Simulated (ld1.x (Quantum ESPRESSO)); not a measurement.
**Mendelevium: generating and testing a PAW potential**

Do these settings give a usable potential? It is generated, then checked for transferability, scattering, ghosts and hardness.

Program: ld1.x (Quantum ESPRESSO) 7.5. Reference atom: PW91, scalar-relativistic, spherical and spin-unpolarised. All values are calculated.

## (1) Settings

Typed settings, in words:

```json
{
  "element": "mendelevium (Md, Z = 101)",
  "type": "PAW",
  "frozen core": "[Xe] 4f14 5d10 5f12",
  "valence charge": "11",
  "reference configuration": "6s2 6p6 6d1.5 7s1.5 7p0",
  "partial waves": "6s (bound): rcut 1.60, rcutus 2.20 bohr; 7s (bound): rcut 1.60, rcutus 2.20 bohr; 6p (bound): rcut 2.35, rcutus 2.90 bohr; 7p (bound, empty): rcut 2.35, rcutus 2.90 bohr; 6d (bound): rcut 1.80, rcutus 2.45 bohr; 6d channel at 0.25 Ry: rcut 1.80, rcutus 2.45 bohr",
  "local potential": "all-electron potential smoothed inside 2.04 bohr (lloc = -1)",
  "core correction": "Bessel-smoothed model core inside 2.10 bohr",
  "augmentation charge": "GAUSS, radius 1.70 bohr"
}
```

The nodes and maxima of the atom's own shells, from an earlier all-electron run, set the scale for the radii.

All-electron outer shells of the reference configuration (PW91, scalar-relativistic, ld1.x):

```
shell  level (eV)  outermost node (bohr)  outermost maximum (bohr)
   5d     -147.25                   0.37                      0.67
   6s      -66.27                   0.65                      1.12
   6p      -28.53                   0.75                      1.36
   5f      -10.18                   0.36                      0.80
   7s       -4.97                   1.46                      3.00
   6d       -1.46                   0.89                      2.16
   7p       -1.16                   1.92                      4.70
```

## (2) Generating the potential

The input, Md.in:

```
 &input
   title='Md', zed=101., rel=1, dft='PW91', iswitch=3,
   config='[Rn] 5f12 6d1.5 7s1.5 7p0',
   nld=3, rlderiv=3.15, eminld=-7.0, emaxld=5.0, deld=0.02
 /
 &inputp
   pseudotype=3, lpaw=.true., tm=.true., lloc=-1, rcloc=2.04,
   nlcc=.true., new_core_ps=.true., rcore=2.10,
   which_augfun='GAUSS', rmatch_augfun=1.70,
   file_pseudopw='Md.UPF', file_wfcaegen='ae.wfc', file_wfcncgen='nc.wfc', file_beta='beta', file_chi='chi', file_wfcusgen='us.wfc'
 /
6
6S  1  0   2.00   0.00  1.60  2.20  0.0
7S  2  0   1.50   0.00  1.60  2.20  0.0
6P  2  1   6.00   0.00  2.35  2.90  0.0
7P  3  1   0.00   0.00  2.35  2.90  0.0
6D  3  2   1.50   0.00  1.80  2.45  0.0
6D  3  2   0.00   0.25  1.80  2.45  0.0
 &test
   configts(1)='6s2 6p6 6d1.5 7s1.5 7p0'
 /
```

Started as:

```
ld1.x < Md.in > Md.out
```

The output, Md.out (without the banner and most projector matrices):

```text
     Program LD1 v.7.5
     --------------------------- All-electron run ----------------------------

     Md
     scalar relativistic calculation

     atomic number is101.00
     dft =PW91   lsd =0 sic =0 latt =0  beta=0.20 tr2=1.0E-14
     Exchange-correlation= PW91
                           (   1   4   2   2   0   0   0)
     mesh =1299 r(mesh) = 100.47204 a.u. xmin = -7.00 dx = 0.01250
     1 Ry =  13.60569312 eV, c = 137.03599908

     n l     nl                  e(Ry)          e(Ha)          e(eV)
     1 0     1S 1( 2.00)    -10782.8352     -5391.4176   -146707.9461
     2 0     2S 1( 2.00)     -2092.3753     -1046.1877    -28468.2166
     2 1     2P 1( 6.00)     -1668.6140      -834.3070    -22702.6494
     3 0     3S 1( 2.00)      -543.6416      -271.8208     -7396.6204
     3 1     3P 1( 6.00)      -428.6470      -214.3235     -5832.0391
     4 0     4S 1( 2.00)      -145.9111       -72.9556     -1985.2223
     4 1     4P 1( 6.00)      -108.5680       -54.2840     -1477.1433
     3 2     3D 1(10.00)      -344.1330      -172.0665     -4682.1681
     5 0     5S 1( 2.00)       -33.9178       -16.9589      -461.4757
     5 1     5P 1( 6.00)       -21.9149       -10.9575      -298.1678
     4 2     4D 1(10.00)       -76.3636       -38.1818     -1038.9796
     6 0     6S 1( 2.00)        -4.8707        -2.4353       -66.2686
     5 2     5D 1(10.00)       -10.8229        -5.4115      -147.2534
     4 3     4F 1(14.00)       -44.0051       -22.0026      -598.7204
     6 1     6P 1( 6.00)        -2.0971        -1.0485       -28.5320
     5 3     5F 1(12.00)        -0.7481        -0.3740       -10.1784
     6 2     6D 1( 1.50)        -0.1073        -0.0537        -1.4599
     7 0     7S 1( 1.50)        -0.3650        -0.1825        -4.9664
     7 1     7P 1( 0.00)        -0.0851        -0.0426        -1.1581

     final scf error:  1.7E-15 reached in  38 iterations

     Etot =  -71312.552990 Ry,  -35656.276495 Ha, -970256.711805 eV

     Ekin =   88193.513537 Ry,   44096.756768 Ha, 1199933.880622 eV
     Encl = -184513.446466 Ry,  -92256.723233 Ha,-2510433.329679 eV
     Eh   =   26134.866748 Ry,   13067.433374 Ha,  355582.976785 eV
     Exc  =   -1127.486810 Ry,    -563.743405 Ha,  -15340.239533 eV

     normalization and overlap integrals

     s(1S/1S) =  1.000000  <r> =   0.0118  <r2> =    0.0002  r(max) =   0.0067
     s(2S/2S) =  1.000000  <r> =   0.0494  <r2> =    0.0029  r(max) =   0.0412
     s(2P/2P) =  1.000000  <r> =   0.0475  <r2> =    0.0028  r(max) =   0.0368
     s(3S/3S) =  1.000000  <r> =   0.1278  <r2> =    0.0188  r(max) =   0.1176
     s(3P/3P) =  1.000000  <r> =   0.1346  <r2> =    0.0211  r(max) =   0.1237
     s(4S/4S) =  1.000000  <r> =   0.2743  <r2> =    0.0849  r(max) =   0.2618
     s(4P/4P) =  1.000000  <r> =   0.3003  <r2> =    0.1023  r(max) =   0.2858
     s(3D/3D) =  1.000000  <r> =   0.1231  <r2> =    0.0177  r(max) =   0.1013
     s(5S/5S) =  1.000000  <r> =   0.5549  <r2> =    0.3442  r(max) =   0.5339
     s(5P/5P) =  1.000000  <r> =   0.6316  <r2> =    0.4476  r(max) =   0.5974
     s(4D/4D) =  1.000000  <r> =   0.3102  <r2> =    0.1106  r(max) =   0.2893
     s(6S/6S) =  1.000000  <r> =   1.2157  <r2> =    1.6526  r(max) =   1.1161
     s(5D/5D) =  1.000000  <r> =   0.7277  <r2> =    0.6012  r(max) =   0.6686
     s(4F/4F) =  1.000000  <r> =   0.2995  <r2> =    0.1040  r(max) =   0.2460
     s(6P/6P) =  1.000000  <r> =   1.5558  <r2> =    2.7353  r(max) =   1.3633
     s(5F/5F) =  1.000000  <r> =   1.0477  <r2> =    1.3478  r(max) =   0.7964
     s(6D/6D) =  1.000000  <r> =   3.3451  <r2> =   14.2796  r(max) =   2.1649
     s(7S/7S) =  1.000000  <r> =   3.5811  <r2> =   14.6126  r(max) =   2.9963
     s(7P/7P) =  1.000000  <r> =   6.0672  <r2> =   42.9522  r(max) =   4.6991

     ------------------------ End of All-electron run ------------------------

     --------------------- Generating PAW atomic setup --------------------

      Generating local potential from pseudized AE potential:
      Matching radius rcloc =   2.0400

      Local pseudo, rcloc= 2.034 Estimated cut-off energy=     6.11 Ry

      Computing core charge for nlcc:

       r > 2.11 : true rho core
      Core charge pseudized with two Bessel functions
      Integrated core pseudo-charge :   5.82
      Wfc-us  6S rcutus= 2.192  Estimated cut-off energy=    11.97 Ry
      Wfc-us  7S rcutus= 2.192  Estimated cut-off energy=    24.19 Ry
      Wfc-us  6P rcutus= 2.886  Estimated cut-off energy=    10.58 Ry
      Wfc-us  7P rcutus= 2.886  Estimated cut-off energy=    19.77 Ry
      Wfc-us  6D rcutus= 2.423  Estimated cut-off energy=    19.06 Ry
      Wfc-us  6D rcutus= 2.423  Estimated cut-off energy=    19.90 Ry

     Required augmentation: GAUSS   radius:    1.700000
     Message from routine us2paw:
     GAUSS augmentation functions are ususally harder than BESSEL; use BESSEL instead unless you have discontinuity in local potential

     Estimated PAW energy =-1189.168602 Ryd

     The PAW screened D coefficients
     4.05062     4.04341     0.00000     0.00000     0.00000     0.00000
     4.04341     2.47438     0.00000     0.00000     0.00000     0.00000
     0.00000     0.00000    -0.69052     0.91475     0.00000     0.00000
     0.00000     0.00000     0.91475     0.68803     0.00000     0.00000
     0.00000     0.00000     0.00000     0.00000     0.16149     0.14586
     0.00000     0.00000     0.00000     0.00000     0.14586     0.13275

     The PAW descreened D coefficients (US)
     2.60230     0.08800     0.00000     0.00000     0.00000     0.00000
     0.08800    -0.70558     0.00000     0.00000     0.00000     0.00000
     0.00000     0.00000     5.28727    -1.29783     0.00000     0.00000
     0.00000     0.00000    -1.29783    -2.06161     0.00000     0.00000
     0.00000     0.00000     0.00000     0.00000     0.09960     0.11162
     0.00000     0.00000     0.00000     0.00000     0.11162     0.12078

     ------------------- End of pseudopotential generation -------------------

     [... the all-electron block is printed once more ...]


     Computing logarithmic derivative in   3.16974
     Message from routine run_pseudo:
     Warning: convergence not achieved
     Computing logarithmic derivative in   3.16974
     Computing the partial wave expansion
     R is outside the sphere for l=    0 j= 0.00
     R is outside the sphere for l=    0 j= 0.00
     R is outside the sphere for l=    1 j= 0.00
     R is outside the sphere for l=    1 j= 0.00
     R is outside the sphere for l=    2 j= 0.00
     R is outside the sphere for l=    2 j= 0.00

     ---------------------- Testing the pseudopotential ----------------------

     Md
     scalar relativistic calculation

     atomic number is101.00   valence charge is 11.00
     dft = SLA  PW   GGX  GGC   lsd =0 sic =0 latt =0  beta=0.20 tr2=1.0E-14
     mesh =1299 r(mesh) = 100.47204 xmin = -7.00 dx = 0.01250

     n l     nl             e AE (Ry)        e PS (Ry)    De AE-PS (Ry)
     1 0     6S   1( 2.00)       -4.87065       -4.87061       -0.00004
     2 1     6P   1( 6.00)       -2.09706       -2.09703       -0.00003
     3 2     6D   1( 1.50)       -0.10730       -0.10729       -0.00001
     2 0     7S   1( 1.50)       -0.36503       -0.36502       -0.00000
     3 1     7P   1( 0.00)       -0.08512       -0.08512        0.00000

     eps = 1.9E-12  iter =201

     Etot =  -71312.552990 Ry,  -35656.276495 Ha, -970256.711805 eV
     Etotps = -1189.168598 Ry,    -594.584299 Ha,  -16179.463018 eV

     Ekin =     206.765512 Ry,     103.382756 Ha,    2813.188103 eV
     Encl =    -326.273007 Ry,    -163.136504 Ha,   -4439.170409 eV
     Ehrt =      57.825864 Ry,      28.912932 Ha,     786.760957 eV
     Ecxc =   -1127.486967 Ry,    -563.743483 Ha,  -15340.241669 eV
     (Ecc =      -5.925015 Ry,      -2.962508 Ha,     -80.613937 eV)

     ---------------------- End of pseudopotential test ----------------------
```

Run time: 4.4 s. Hardware: 1 thread, shared host. (Generation and the later configuration tests together.)

Partial waves on a coarse radial grid (AE all-electron, PS pseudo):

| r (bohr) | 7s AE | 7s PS | 6d AE | 6d PS |
| --- | --- | --- | --- | --- |
| 0.145 | 0.0161 | 0.2542 | 0.0226 | 0.0012 |
| 0.290 | 0.0266 | 0.4762 | 0.1100 | 0.0093 |
| 0.435 | -0.1754 | 0.6393 | -0.1315 | 0.0298 |
| 0.580 | -0.0715 | 0.7266 | -0.2323 | 0.0660 |
| 0.725 | 0.1261 | 0.7334 | -0.1633 | 0.1182 |
| 0.870 | 0.2514 | 0.6668 | -0.0195 | 0.1837 |
| 1.015 | 0.2742 | 0.5434 | 0.1327 | 0.2575 |
| 1.160 | 0.2198 | 0.3849 | 0.2646 | 0.3331 |
| 1.305 | 0.1212 | 0.2139 | 0.3682 | 0.4039 |
| 1.450 | 0.0045 | 0.0491 | 0.4447 | 0.4646 |
| 1.595 | -0.1132 | -0.0971 | 0.4983 | 0.5114 |
| 1.740 | -0.2222 | -0.2193 | 0.5335 | 0.5434 |
| 1.885 | -0.3175 | -0.3182 | 0.5547 | 0.5617 |
| 2.030 | -0.3974 | -0.3978 | 0.5652 | 0.5691 |
| 2.175 | -0.4618 | -0.4618 | 0.5678 | 0.5691 |
| 2.320 | -0.5118 | -0.5118 | 0.5647 | 0.5648 |
| 2.465 | -0.5489 | -0.5489 | 0.5574 | 0.5574 |
| 2.610 | -0.5748 | -0.5748 | 0.5472 | 0.5472 |
| 2.755 | -0.5910 | -0.5910 | 0.5350 | 0.5350 |
| 2.900 | -0.5990 | -0.5990 | 0.5214 | 0.5214 |
| 3.045 | -0.6002 | -0.6002 | 0.5069 | 0.5069 |
| 3.190 | -0.5958 | -0.5958 | 0.4918 | 0.4918 |
| 3.335 | -0.5867 | -0.5867 | 0.4762 | 0.4762 |
| 3.480 | -0.5739 | -0.5739 | 0.4605 | 0.4605 |
| 3.625 | -0.5581 | -0.5581 | 0.4447 | 0.4447 |
| 3.770 | -0.5399 | -0.5399 | 0.4288 | 0.4288 |

## (3) Testing the new file in other configurations

The input, Md.test.in:

```
 &input
   title='Md', zed=101., rel=1, dft='PW91', iswitch=2,
   config='[Rn] 5f12 6d1.5 7s1.5 7p0'
 /
 &test
   file_pseudo='Md.UPF', nconf=8,
   configts(1)='6s2 6p6 6d1.5 7s1.5 7p0',
   configts(2)='6s2 6p6 6d1 7s2 7p0',
   configts(3)='6s2 6p6 6d1 7s1 7p0',
   configts(4)='6s2 6p6 6d1 7s0 7p0',
   configts(5)='6s2 6p6 6d2 7s1 7p0',
   configts(6)='6s2 6p6 6d0 7s2 7p0',
   configts(7)='6s2 6p6 6d1 7s1.5 7p0',
   configts(8)='6s2 6p6 6d1 7s0 7p1'
 /
```

Started as:

```
ld1.x < Md.test.in > Md.test.out
```

Md.test.out, the pseudopotential blocks, each with the warnings that came before it:

```text
     Warning: convergence not achieved
     ---------------------- Testing the pseudopotential ----------------------

     Md
     scalar relativistic calculation

     atomic number is101.00   valence charge is 11.00
     dft =SLA  PW   GGX  GGC   lsd =0 sic =0 latt =0  beta=0.20 tr2=1.0E-14
     mesh =1299 r(mesh) = 100.47204 xmin = -7.00 dx = 0.01250

     n l     nl             e AE (Ry)        e PS (Ry)    De AE-PS (Ry)
     1 0     6S   1( 2.00)       -4.87065       -4.87061       -0.00004
     2 1     6P   1( 6.00)       -2.09706       -2.09703       -0.00003
     3 2     6D   1( 1.50)       -0.10730       -0.10729       -0.00001
     2 0     7S   1( 1.50)       -0.36503       -0.36502       -0.00000
     3 1     7P   1( 0.00)       -0.08512       -0.08512        0.00000

     eps = 3.2E-12  iter =201

     Etot =  -71312.552990 Ry,  -35656.276495 Ha, -970256.711805 eV
     Etotps = -1189.168599 Ry,    -594.584299 Ha,  -16179.463028 eV

     Ekin =     206.765521 Ry,     103.382761 Ha,    2813.188232 eV
     Encl =    -326.273018 Ry,    -163.136509 Ha,   -4439.170552 eV
     Ehrt =      57.825864 Ry,      28.912932 Ha,     786.760966 eV
     Ecxc =   -1127.486967 Ry,    -563.743484 Ha,  -15340.241675 eV
     (Ecc =      -5.925015 Ry,      -2.962508 Ha,     -80.613937 eV)

     ---------------------- End of pseudopotential test ----------------------
```

7 tests gave no usable energy difference (6s2 6p6 6d1 7s2 7p0; 6s2 6p6 6d1 7s1 7p0; 6s2 6p6 6d1 7s0 7p0; 6s2 6p6 6d2 7s1 7p0; others); the test run stopped with "negative rho".

## (4) Does it scatter like the atom?

Taken from the files of the generation run. The phase is arctan(r·u′/u) with u = r·R, unwrapped, with energies in Ry. A pole is an energy at which the radial function vanishes at the test radius. The pseudo phase is shifted by a multiple of π to meet the all-electron one at the reference energy. Levels narrower than the energy grid can be missing from the poles. n/a: a narrow level or a reset projector energy made the automatic matching unsafe. Left out: p, where the overlap operator is not positive , so their phases aren't trusted. The last column is the largest difference on the grid between −1 and +1 Ry.

| channel | radius (bohr) | reference (Ry) | poles AE | poles PS | window around the reference with phases within 0.05 rad (Ry) | largest difference near zero (rad) |
| --- | --- | --- | --- | --- | --- | --- |
| s | 3.17 | -0.37 | 1.24 | 1.24 | n/a | n/a |
| d | 3.17 | -0.11 | 0.56 | 0.56 | below 2.5 | 0.000 |

Phases (rad) along the scan:

| E (Ry) | s AE | s PS | d AE | d PS |
| --- | --- | --- | --- | --- |
| -7.00 | 1.444 | 1.444 | 1.450 | 1.450 |
| -6.48 | 1.438 | 1.438 | 1.446 | 1.446 |
| -5.96 | 1.431 | 1.431 | 1.440 | 1.440 |
| -5.44 | 1.421 | 1.421 | 1.434 | 1.434 |
| -4.92 | 1.369 | 1.370 | 1.427 | 1.427 |
| -4.40 | -1.733 | -1.733 | 1.418 | 1.418 |
| -3.88 | -1.748 | -1.748 | 1.407 | 1.407 |
| -3.36 | -1.767 | -1.767 | 1.394 | 1.394 |
| -2.84 | -1.791 | -1.791 | 1.377 | 1.377 |
| -2.32 | -1.826 | -1.826 | 1.354 | 1.354 |
| -1.80 | -1.884 | -1.884 | 1.320 | 1.319 |
| -1.28 | -1.999 | -1.999 | 1.259 | 1.259 |
| -0.76 | -2.347 | -2.347 | 1.110 | 1.110 |
| -0.24 | -3.747 | -3.747 | 0.141 | 0.141 |
| 0.28 | -4.454 | -4.454 | -1.422 | -1.422 |
| 0.80 | -4.636 | -4.636 | -1.646 | -1.646 |
| 1.32 | -4.724 | -4.724 | -1.773 | -1.773 |
| 1.84 | -4.787 | -4.787 | -1.947 | -1.950 |
| 2.36 | -4.849 | -4.848 | -2.468 | -2.494 |
| 2.88 | -4.930 | -4.928 | -3.916 | -3.961 |
| 3.40 | -5.083 | -5.075 | -4.407 | -4.427 |
| 3.92 | -5.569 | -5.524 | -4.558 | -4.572 |
| 4.44 | -6.998 | -6.928 | -4.632 | -4.646 |
| 4.96 | -7.514 | -7.493 | -4.679 | -4.696 |

## (5) Plane-wave convergence, by spherical Bessel functions

This step uses the generator's waves and projectors in a separate script. Basis: spherical Bessel functions vanishing at 20 bohr, q² up to the cutoff; potential fixed at the reference.

No cutoffs are read. The overlap operator is not positive in p (lowest eigenvalue -0.371), so the test is not defined there. The ghost test is not conclusive.

## (6) Outcome

```
                                                quantity                        value
                                                 cutoffs               not determined
                                            bound ghosts               not determined
                                     configuration tests  no usable energy difference
largest phase difference near zero energy, channels read                    0.000 rad
         lowest eigenvalue of the overlap (Bessel basis)                   -0.371 (p)
```

**Reading.** The overlap operator is not positive definite in p, so a plane-wave run would break down once the basis is large enough. The test run broke off, so later configurations gave nothing; no test gave an energy difference. No cutoffs are read. Ghosts could not be judged. Near zero energy the phases of the channels with partial waves that could be evaluated agree within 0.001 rad. These are tests on the free atom; a crystal test is still owed.
